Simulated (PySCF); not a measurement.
# C7H6N−: a tour of settings, part 2 of 2

PySCF 2.14.0. Atoms count from 0. The steps go on from the part before.

## Step 4: J couplings: HF/Sadlej pVTZ

What the job is given:

```
{"job": {"kind": "j", "xc": "HF", "basis": "Sadlej pVTZ", "grid": 3}, "charge": -1, "multiplicity": 1}
C      2.803643    -1.204502     0.332340
C      1.611502    -1.045204     0.233351
C      0.233402    -0.830346     0.119243
N     -0.676981    -1.843910     0.193723
C     -1.868224    -1.256521     0.046309
C     -1.764344     0.120597    -0.123652
C     -0.398754     0.409499    -0.076359
C      0.261373     1.745421    -0.214453
H      3.840731    -1.355831     0.415622
H     -2.774912    -1.850784     0.067677
H     -2.575148     0.825466    -0.259619
H      0.803738     1.827377    -1.163014
H      0.985573     1.913364     0.587805
H     -0.482276     2.544903    -0.181140
```

With the program's defaults for keys left out, this is: HF/Sadlej pVTZ indirect spin-spin coupling, non-relativistic, gas phase.

The program printed:

```text
final grid: 171576 points
cycle   1  E = -322.9098067605  dE =  2.373e+00  |g| = 5.177e-01  |ddm| = 1.598e+02
cycle   2  E = -322.9969425908  dE = -8.714e-02  |g| = 2.359e-01  |ddm| = 3.536e+01
cycle   3  E = -323.0092005890  dE = -1.226e-02  |g| = 1.107e-01  |ddm| = 9.205e+00
cycle   4  E = -323.0126679796  dE = -3.467e-03  |g| = 2.190e-02  |ddm| = 1.864e+00
cycle   5  E = -323.0128370519  dE = -1.691e-04  |g| = 8.004e-03  |ddm| = 5.275e-01
cycle   6  E = -323.0128719663  dE = -3.491e-05  |g| = 3.581e-03  |ddm| = 1.611e-01
cycle   7  E = -323.0128832992  dE = -1.133e-05  |g| = 2.066e-03  |ddm| = 1.122e-01
cycle   8  E = -323.0128874545  dE = -4.155e-06  |g| = 8.050e-04  |ddm| = 3.533e-02
cycle   9  E = -323.0128883185  dE = -8.640e-07  |g| = 3.555e-04  |ddm| = 1.866e-02
cycle  10  E = -323.0128884880  dE = -1.695e-07  |g| = 1.421e-04  |ddm| = 1.790e-02
cycle  11  E = -323.0128885164  dE = -2.846e-08  |g| = 5.552e-05  |ddm| = 5.808e-03
cycle  12  E = -323.0128885205  dE = -4.056e-09  |g| = 2.666e-05  |ddm| = 1.910e-03
cycle  13  E = -323.0128885213  dE = -8.222e-10  |g| = 9.666e-06  |ddm| = 9.951e-04
converged SCF energy = -323.0128885213

Indirect spin-spin couplings (Hz)
  i      j    bonds     total        FC       PSO       DSO        SD
  0 C    1 C    1    300.842   290.493    10.239     0.110         -
  0 C    2 C    2    -34.208   -33.235    -0.868    -0.105         -
  0 C    3 N    3    -12.595   -12.429     0.336     0.026    -0.528
  0 C    4 C    4      4.420     3.955     0.550    -0.085         -
  0 C    5 C    4    -14.092   -14.377     0.364    -0.080         -
  0 C    6 C    3     36.079    36.813    -0.677    -0.057         -
  0 C    7 C    4     -9.335    -9.308    -0.005    -0.022         -
  0 C    8 H    1    336.385   339.577    -3.743     0.551         -
  0 C    9 H    5     -4.719    -4.808     0.389    -0.300         -
  0 C   10 H    5      5.512     5.487     0.326    -0.301         -
  0 C   11 H    5     10.320    10.445    -0.094    -0.031         -
  0 C   12 H    5      7.257     7.399    -0.188     0.046         -
  0 C   13 H    5      1.668     1.750     0.184    -0.265         -
  1 C    2 C    1    187.233   189.900    -2.981     0.314         -
  1 C    3 N    2      2.537     2.422    -0.159    -0.005     0.280
  1 C    4 C    3      6.236     6.244     0.078    -0.086         -
  1 C    5 C    3     21.648    21.666     0.057    -0.075         -
  1 C    6 C    2    -31.492   -32.081     0.568     0.021         -
  1 C    7 C    3     11.023    11.001    -0.006     0.028         -
  1 C    8 H    2    -10.648   -16.094     6.589    -1.143         -
  1 C    9 H    4      6.336     6.452     0.243    -0.360         -
  1 C   10 H    4     -5.235    -5.126     0.244    -0.353         -
  1 C   11 H    4    -12.901   -13.021     0.007     0.114         -
  1 C   12 H    4     -8.966    -9.147    -0.054     0.236         -
  1 C   13 H    4     -2.532    -2.495     0.225    -0.263         -
  2 C    3 N    1    -23.636   -27.368     4.792    -0.118    -0.942
  2 C    4 C    2     -2.244    -2.425     0.159     0.022         -
  2 C    5 C    2     -5.317    -5.700     0.342     0.041         -
  2 C    6 C    1    119.086   125.501    -6.755     0.341         -
  2 C    7 C    2     -7.137    -6.954    -0.189     0.006         -
  2 C    8 H    3     38.340    38.658     0.085    -0.404         -
  2 C    9 H    3     11.474    11.802     0.250    -0.578         -
  2 C   10 H    3     13.661    13.917     0.244    -0.500         -
  2 C   11 H    3     12.029    12.125    -0.095    -0.002         -
  2 C   12 H    3      9.669     9.778    -0.194     0.085         -
  2 C   13 H    3      9.767     9.897     0.223    -0.354         -
  3 N    4 C    1    -25.840   -28.665     6.034    -0.093    -3.115
  3 N    5 C    2      8.623     7.142     0.347     0.013     1.121
  3 N    6 C    2     -0.487     0.106     0.576     0.003    -1.173
  3 N    7 C    3      0.620     0.592     0.026     0.036    -0.033
  3 N    8 H    4      8.040     7.725     0.100     0.105     0.110
  3 N    9 H    2     -3.330    -4.489     1.064     0.144    -0.049
  3 N   10 H    3     -3.023    -3.419     0.062     0.244     0.090
  3 N   11 H    4     -1.329    -1.447    -0.030     0.118     0.029
  3 N   12 H    4     -0.948    -1.075    -0.009     0.118     0.018
  4 C    5 C    1    102.322   108.004    -5.939     0.257         -
  4 C    6 C    2    -11.291   -11.579     0.260     0.028         -
  4 C    7 C    3     11.436    11.504     0.014    -0.081         -
  4 C    8 H    5     -2.381    -2.417     0.322    -0.286         -
  4 C    9 H    1    199.077   198.137    -0.101     1.042         -
  4 C   10 H    2     -6.044    -4.840    -0.839    -0.365         -
  4 C   11 H    4     -8.256    -8.120     0.158    -0.295         -
  4 C   12 H    4     -5.999    -5.849     0.166    -0.316         -
  4 C   13 H    4     -1.824    -1.713     0.155    -0.266         -
  5 C    6 C    1    109.919   116.038    -6.401     0.282         -
  5 C    7 C    2     -6.429    -6.191    -0.218    -0.020         -
  5 C    8 H    5     10.492    10.496     0.270    -0.273         -
  5 C    9 H    2     -1.175    -0.069    -0.704    -0.402         -
  5 C   10 H    1    182.224   180.812     0.398     1.015         -
  5 C   11 H    3     13.873    14.007     0.116    -0.250         -
  5 C   12 H    3     12.682    12.827     0.183    -0.329         -
  5 C   13 H    3      6.447     6.586    -0.251     0.112         -
  6 C    7 C    1     85.011    85.589    -0.820     0.242         -
  6 C    8 H    4    -25.179   -24.790    -0.139    -0.250         -
  6 C    9 H    3     15.526    15.812     0.250    -0.536         -
  6 C   10 H    2    -10.235    -9.008    -0.920    -0.307         -
  6 C   11 H    2    -27.214   -27.212    -0.002     0.001         -
  6 C   12 H    2    -23.256   -23.214    -0.046     0.004         -
  6 C   13 H    2    -15.251   -15.108    -0.132    -0.010         -
  7 C    8 H    5      6.359     6.412     0.100    -0.153         -
  7 C    9 H    4     -2.590    -2.466     0.243    -0.367         -
  7 C   10 H    3      5.820     5.876     0.016    -0.072         -
  7 C   11 H    1    147.534   145.948     0.884     0.702         -
  7 C   12 H    1    147.717   146.202     0.808     0.708         -
  7 C   13 H    1    141.164   139.554     0.913     0.697         -
  8 H    9 H    6      3.406     3.657     0.736    -0.987         -
  8 H   10 H    6     -3.938    -3.666     0.726    -0.998         -
  8 H   11 H    6     -7.521    -7.345     0.238    -0.415         -
  8 H   12 H    6     -5.301    -5.148     0.108    -0.262         -
  8 H   13 H    6     -1.451    -1.170     0.677    -0.957         -
  9 H   10 H    3      6.066     6.455     0.567    -0.955         -
  9 H   11 H    5      3.898     4.273     0.901    -1.275         -
  9 H   12 H    5      2.894     3.294     0.943    -1.343         -
  9 H   13 H    5      0.557     0.860     0.794    -1.097         -
 10 H   11 H    4     -5.938    -5.680     0.677    -0.935         -
 10 H   12 H    4     -4.563    -4.205     0.907    -1.265         -
 10 H   13 H    4     -0.963    -1.261    -0.739     1.037         -
 11 H   12 H    2    -30.468   -30.074     1.896    -2.290         -
 11 H   13 H    2    -26.417   -25.957     1.964    -2.424         -
 12 H   13 H    2    -25.908   -25.435     1.977    -2.450         -
```

Run time: 29 s. Hardware: 1 thread of Arm Neoverse V2, shared host; peak memory 0.91 GiB.

It converged, yet the result is unsound: the reference is near a triplet instability, so Fermi-contact and spin-dipole terms are unreliable. Its HOMO lies at -2.44 eV, against -0.56 eV in step 2 (PBE0/pcSseg-1), a different level, so the two don't compare directly.

## Step 5: Ultraviolet spectrum: KT2/STO-3G

Same as in step 4 but for these lines:

```diff
@@ -1,2 +1,2 @@
-{"job": {"kind": "j", "xc": "HF", "basis": "Sadlej pVTZ", "grid": 3}, "charge": -1, "multiplicity": 1}
+{"job": {"kind": "uv", "xc": "KT2", "basis": "STO-3G", "nstates": 1, "ntriplets": 0, "tda": false, "scf": {"damp": 0.2}}, "charge": -1, "multiplicity": 1}
 C      2.803643    -1.204502     0.332340
```

Method: TDDFT KT2/STO-3G, vertical, gas phase, core orbitals frozen in the response.

The program printed:

```text
damping 0.20 in the first 6 cycles
final grid: 121680 points
cycle   1  E = -326.6245496507  dE =  1.534e+00  |g| = 4.173e-01  |ddm| = 5.584e+00
cycle   2  E = -326.5992638780  dE =  2.529e-02  |g| = 5.342e-01  |ddm| = 1.373e+00
cycle   3  E = -326.4315507821  dE =  1.677e-01  |g| = 8.963e-01  |ddm| = 1.812e+00
cycle   4  E = -325.8923754665  dE =  5.392e-01  |g| = 1.500e+00  |ddm| = 2.973e+00
cycle   5  E = -324.7875432594  dE =  1.105e+00  |g| = 2.185e+00  |ddm| = 4.548e+00
cycle   6  E = -316.1515965530  dE =  8.636e+00  |g| = 4.261e+00  |ddm| = 9.988e+00
cycle   7  E = -300.3395987598  dE =  1.581e+01  |g| = 5.300e+00  |ddm| = 1.709e+01
cycle   8  E = -322.7855337837  dE = -2.245e+01  |g| = 3.117e+00  |ddm| = 1.576e+01
cycle   9  E = -325.2288253395  dE = -2.443e+00  |g| = 1.981e+00  |ddm| = 6.750e+00
cycle  10  E = -326.4341856113  dE = -1.205e+00  |g| = 8.981e-01  |ddm| = 3.198e+00
cycle  11  E = -326.4254238592  dE =  8.762e-03  |g| = 8.376e-01  |ddm| = 1.768e+00
cycle  12  E = -326.5798044660  dE = -1.544e-01  |g| = 5.755e-01  |ddm| = 1.155e+00
cycle  13  E = -326.6613365957  dE = -8.153e-02  |g| = 3.219e-01  |ddm| = 7.093e-01
cycle  14  E = -326.6772988088  dE = -1.596e-02  |g| = 2.288e-01  |ddm| = 5.757e-01
cycle  15  E = -326.6944624005  dE = -1.716e-02  |g| = 6.450e-02  |ddm| = 3.886e-01
cycle  16  E = -326.6956393774  dE = -1.177e-03  |g| = 1.992e-02  |ddm| = 8.914e-02
cycle  17  E = -326.6957618956  dE = -1.225e-04  |g| = 7.431e-03  |ddm| = 3.453e-02
cycle  18  E = -326.6957788480  dE = -1.695e-05  |g| = 9.742e-04  |ddm| = 1.044e-02
cycle  19  E = -326.6957791802  dE = -3.322e-07  |g| = 1.661e-04  |ddm| = 1.642e-03
cycle  20  E = -326.6957791892  dE = -8.985e-09  |g| = 4.511e-05  |ddm| = 2.860e-04
cycle  21  E = -326.6957791897  dE = -4.799e-10  |g| = 1.974e-05  |ddm| = 7.309e-05
converged SCF energy = -326.6957791897

Static polarisability (au): isotropic 45.281, principal 12.359 40.457 83.026

Singlet excitations
state   eV       nm        f      main configurations
  1   5.5268    224.3   0.00362   H-1->L 0.98
```

Run time: 7.5 s. Hardware: 1 thread of Arm Neoverse V2, shared host; peak memory 0.42 GiB.

In short: HOMO 3.57 eV, LUMO 8.52 eV; lowest singlet 5.53 eV.

## Step 6: Nuclear shieldings: mPW1PW91/cc-pVDZ

Same as in step 5 but for these lines:

```diff
@@ -1,2 +1,2 @@
-{"job": {"kind": "uv", "xc": "KT2", "basis": "STO-3G", "nstates": 1, "ntriplets": 0, "tda": false, "scf": {"damp": 0.2}}, "charge": -1, "multiplicity": 1}
+{"job": {"kind": "nmr", "xc": "mPW1PW91", "basis": "cc-pVDZ", "pop": false}, "charge": -1, "multiplicity": 1}
 C      2.803643    -1.204502     0.332340
```

With the program's defaults for keys left out, this is: GIAO mPW1PW91/cc-pVDZ NMR shielding, non-relativistic, gas phase.

The program printed:

```text
coarse grid: 12384 points
cycle   1  E = -324.8784689929  dE =  1.470e+00  |g| = 5.670e-01  |ddm| = 8.246e+00
cycle   2  E = -324.8535788562  dE =  2.489e-02  |g| = 6.820e-01  |ddm| = 3.232e+00
cycle   3  E = -324.9723971734  dE = -1.188e-01  |g| = 1.902e-01  |ddm| = 1.788e+00
cycle   4  E = -324.9807424346  dE = -8.345e-03  |g| = 5.676e-02  |ddm| = 3.437e-01
cycle   5  E = -324.9814047387  dE = -6.623e-04  |g| = 2.504e-02  |ddm| = 9.971e-02
cycle   6  E = -324.9815620991  dE = -1.574e-04  |g| = 4.699e-03  |ddm| = 5.182e-02
cycle   7  E = -324.9815662822  dE = -4.183e-06  |g| = 2.499e-03  |ddm| = 1.101e-02
final grid: 121680 points
cycle   8  E = -324.9966866857  dE = -2.322e-05  |g| = 7.643e-03  |ddm| = 9.122e-02
cycle   9  E = -324.9966608120  dE =  2.587e-05  |g| = 1.245e-02  |ddm| = 3.389e-02
cycle  10  E = -324.9967021678  dE = -4.136e-05  |g| = 2.171e-03  |ddm| = 2.062e-02
cycle  11  E = -324.9967032818  dE = -1.114e-06  |g| = 3.684e-04  |ddm| = 3.570e-03
cycle  12  E = -324.9967033102  dE = -2.835e-08  |g| = 1.789e-04  |ddm| = 7.901e-04
cycle  13  E = -324.9967033174  dE = -7.205e-09  |g| = 7.075e-05  |ddm| = 3.210e-04
cycle  14  E = -324.9967033185  dE = -1.148e-09  |g| = 1.163e-05  |ddm| = 1.340e-04
cycle  15  E = -324.9967033186  dE = -3.388e-11  |g| = 3.159e-06  |ddm| = 2.446e-05
converged SCF energy = -324.9967033186

GIAO shielding tensors (ppm)
atom      isotropic    diamagn.    paramagn.     s11        s22        s33       span
  0 C      130.646     271.291    -140.645     72.466    116.630    202.840    130.374
  1 C      108.439     235.559    -127.120     17.131     24.451    283.734    266.604
  2 C       84.968     255.399    -170.431     25.894     90.416    138.594    112.699
  3 N      -25.945     340.427    -366.371   -239.895    -73.238    235.299    475.194
  4 C       74.088     255.927    -181.839     -0.162     82.202    140.223    140.385
  5 C       96.145     254.481    -158.335     28.728    107.040    152.668    123.940
  6 C       77.639     250.711    -173.072      1.097     68.789    163.031    161.933
  7 C      181.273     250.462     -69.188    173.420    174.383    196.017     22.597
  8 H       29.501      37.488      -7.987     25.881     26.826     35.795      9.913
  9 H       25.521      32.484      -6.963     23.018     26.030     27.514      4.496
 10 H       26.389      33.817      -7.427     24.705     26.559     27.904      3.200
 11 H       29.419      30.592      -1.173     25.149     27.646     35.460     10.311
 12 H       29.335      30.981      -1.645     24.544     28.976     34.486      9.942
 13 H       29.947      30.198      -0.251     24.820     29.758     35.263     10.443
```

It took 12 s on 1 thread of Arm Neoverse V2, shared host; peak memory 0.73 GiB.

This run: δ C4 124.4, C6 120.8, C2 113.5, C5 102.3, H9 6.27, H10 5.40 ppm.

## Step 7: Side by side: NMR shifts

Shifts (ppm) of some atoms, chosen among heavy atoms and hydrogens apart, with basis size and wall time:

| run | C4 | C2 | C1 | C0 | H9 | H8 | N3 | functions | time |
| --- | --- | --- | --- | --- | --- | --- | --- | --- | --- |
| PBE0/pcSseg-1 | 130.5 | 119.1 | 98.3 | 72.6 | 6.48 | 2.54 | 323.0 | 166 | 15 s |
| mPW1PW91/cc-pVDZ | 124.4 | 113.5 | 90.0 | 67.8 | 6.27 | 2.29 | 299.9 | 142 | 12 s |

## Step 8: Side by side: electronic excitations

Excitations and ground-state properties, with basis size and wall time:

| run | lowest singlet (eV) | brightest (eV) | f | gap (eV) | α (Å³) | functions | time |
| --- | --- | --- | --- | --- | --- | --- | --- |
| PBE0/def2-SVPD | 4.03 | 4.91 | 0.370 | 4.94 | 15.23 | 208 | 23 s |
| KT2/STO-3G | 5.53 | 5.53 | 0.004 | 4.95 | 6.71 | 46 | 7.5 s |

## Step 9: Summary of results

This closing draws on all 2 parts.

| quantity | value |
| --- | --- |
| ¹³C shifts against TMS (PBE0/pcSseg-1) | 130.5, 125.0, 119.1, 106.5, 98.3, 72.6, 16.4 ppm |
| ¹H shifts against TMS (PBE0/pcSseg-1, means over atoms taken as alike) | 6.48, 5.58, 2.54, 2.32 ppm |
| ¹⁵N shifts against NH3 (PBE0/pcSseg-1) | 323.0 ppm |
| lowest singlet (PBE0/def2-SVPD) | 4.03 eV (307 nm), f = 0.009 |
| brightest single state of those computed | state 6, 4.91 eV, f = 0.370 |
| lowest triplet | 3.59 eV |
| range of the shift of N3 | 299.9 to 323.0 ppm |
| range of the lowest singlet | 4.03 to 5.53 eV |
| property runs in this session | 5, of which 0 failed and 2 gave unsound results |

In words: Single values in the summary come from the first run of each kind that ended normally (PBE0/pcSseg-1; PBE0/def2-SVPD), which need not be the best level. At PBE0/pcSseg-1: The widest tensor belongs to N3: span 513 ppm, with a paramagnetic part of -389 ppm. NICS(1)zz of -29 ppm above the planar ring from C2 marks a diatropic (aromatic) ring current. The lowest singlet, at 4.03 eV, is HOMO→LUMO 0.99 and is weak; of the 6 states computed, the strongest absorption comes from state 6 at 4.91 eV (the last computed, so partners may be missing). The lowest triplet lies 0.45 eV below the lowest singlet (triplets in Tamm-Dancoff, singlets in full TDDFT). The lowest singlet lies above −ε(HOMO); no detachment energy was computed, so the anion's states may not be bound. In ppm, N3 moves most: its shift spreads over 23.1 ppm, from 299.9 (mPW1PW91/cc-pVDZ) to 323.0 (PBE0/pcSseg-1). The lowest singlet runs from 4.03 eV (PBE0/def2-SVPD) to 5.53 eV (KT2/STO-3G), while the orbital gap spans 4.94 to 4.95 eV. A minimal basis can't describe excited states, so its value is no measure of the functional. The lowest state need not be the same one in every run. The runs solved for a few states only, so the brightest column depends on that window.
